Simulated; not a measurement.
## C2H5As, SMILES C=C[AsH2]: a geometry optimisation, step by step

With the DFT code, driven from Python.

Input file `c2h5as.xyz`:
```text
8

C    -0.89810    0.77240   -0.52290
C     0.20360    0.45890    0.02650
As    0.89800   -1.32290   -0.25820
H    -1.42600    0.12700   -1.15470
H    -1.34150    1.80790   -0.39680
H     0.75280    1.18640    0.64060
H     2.00010   -1.14150    0.91100
H    -0.09680   -1.94540    0.69870
```

Typed at the interpreter:
```pycon
>>> import dft as az
>>> import numpy as np
>>> system = az.Crystal.molecule_from_extxyz("c2h5as.xyz")
>>> calculation = (
...     system.calculation()
...     .basis(gaussian="def2-SVP")
...     .correlation("mp2")
... )
>>> symbols = [site.symbol for site in system.cartesian_sites]
>>> start = np.array([site.position_ang for site in system.cartesian_sites], dtype=float)
>>> def progress(event):
...     if event["event"] == "relax_step":
...         row = event["data"]
...         print(f"step {row['step']:3d}  E = {row['lagrangian_ev']:.6f} eV  max force {row['allowed_force_max_ev_ang']:.4f} eV/A")
...
>>> r = calculation.relax(force_tolerance=0.01, max_steps=100).session().plan().execute(on_event=progress).report
step   1  E = -62938.892264 eV  max force 4.1850 eV/A
step   2  E = -62939.234049 eV  max force 0.8388 eV/A
step   3  E = -62939.251668 eV  max force 0.7076 eV/A
step   4  E = -62939.297477 eV  max force 0.0912 eV/A
step   5  E = -62939.310775 eV  max force 0.2639 eV/A
step   6  E = -62939.335958 eV  max force 0.1894 eV/A
step   7  E = -62939.347744 eV  max force 0.0825 eV/A
step   8  E = -62939.316812 eV  max force 0.5765 eV/A
step   9  E = -62939.351761 eV  max force 0.0424 eV/A
step  10  E = -62939.351277 eV  max force 0.2219 eV/A
step  11  E = -62939.352476 eV  max force 0.0114 eV/A
step  12  E = -62939.352762 eV  max force 0.0411 eV/A
step  13  E = -62939.352560 eV  max force 0.0586 eV/A
step  14  E = -62939.352930 eV  max force 0.0044 eV/A
>>> end = np.array(r["positions_ang"])
>>> print("reference energy %16.6f eV" % r["reference_energy_ev"])
reference energy    -62925.519390 eV
>>> print("total energy     %16.6f eV" % r["free_energy_ev"])
total energy        -62939.352930 eV
>>> print("occupied (up, down):", r["n_occupied"], " virtual:", r["n_virtual"], " frozen:", r["n_frozen"])
occupied (up, down): [14, 14]  virtual: [60, 60]  frozen: 11
>>> print("bond        before    after (A)")
bond        before    after (A)
>>> for i, j in [(0, 1), (0, 3), (0, 4), (1, 2), (1, 5), (2, 6), (2, 7)]:
...     d0, d1 = (np.linalg.norm(xyz[i] - xyz[j]) for xyz in (start, end))
...     print(f"{symbols[i]}{i}-{symbols[j]}{j}".ljust(10), f"{d0:8.4f} {d1:8.4f}")
...
C0-C1        1.2704   1.3439
C0-H3        1.0461   1.0938
C0-H4        1.1335   1.0937
C1-As2       1.9334   1.9461
C1-H5        1.0991   1.0950
As2-H6       1.6170   1.5105
As2-H7       1.5142   1.5105
>>> charges = r["charge_distribution"]
>>> dipole = np.array(charges["dipole_moment_e_ang"]) * 4.803205
>>> print("dipole (D): {:.3f} {:.3f} {:.3f}, length {:.3f}".format(*dipole, np.linalg.norm(dipole)))
dipole (D): -0.068 0.774 0.413, length 0.880
>>> print("atom  Mulliken   Lowdin")
atom  Mulliken   Lowdin
>>> for symbol, m, l in zip(symbols, charges["mulliken_charges_e"], charges["lowdin_charges_e"]):
...     print(f"{symbol:4s} {m:9.3f} {l:8.3f}")
...
C       -0.045    0.000
C       -0.251   -0.158
As       0.204    0.248
H        0.055    0.004
H        0.056    0.007
H        0.059    0.006
H       -0.039   -0.054
H       -0.039   -0.054
```

Reading the output:
- Total energies depend on the basis set; only differences at equal settings carry meaning.
- The end point is the stationary point reached from this start; no frequency run checks that it is a minimum, and the basis set is modest.
- The Löwdin charges here are taken after orthogonalising the functions within each atom; they differ from plain Löwdin charges, and their signs can be unphysical.
- Run time: 48 s on 1 thread of Intel(R) Xeon(R) Platinum 8375C CPU @ 2.90GHz (Ice Lake), on a shared host, peak memory 0.26 GiB.

(Lines on the test bed's own set-up are left out of the output.)
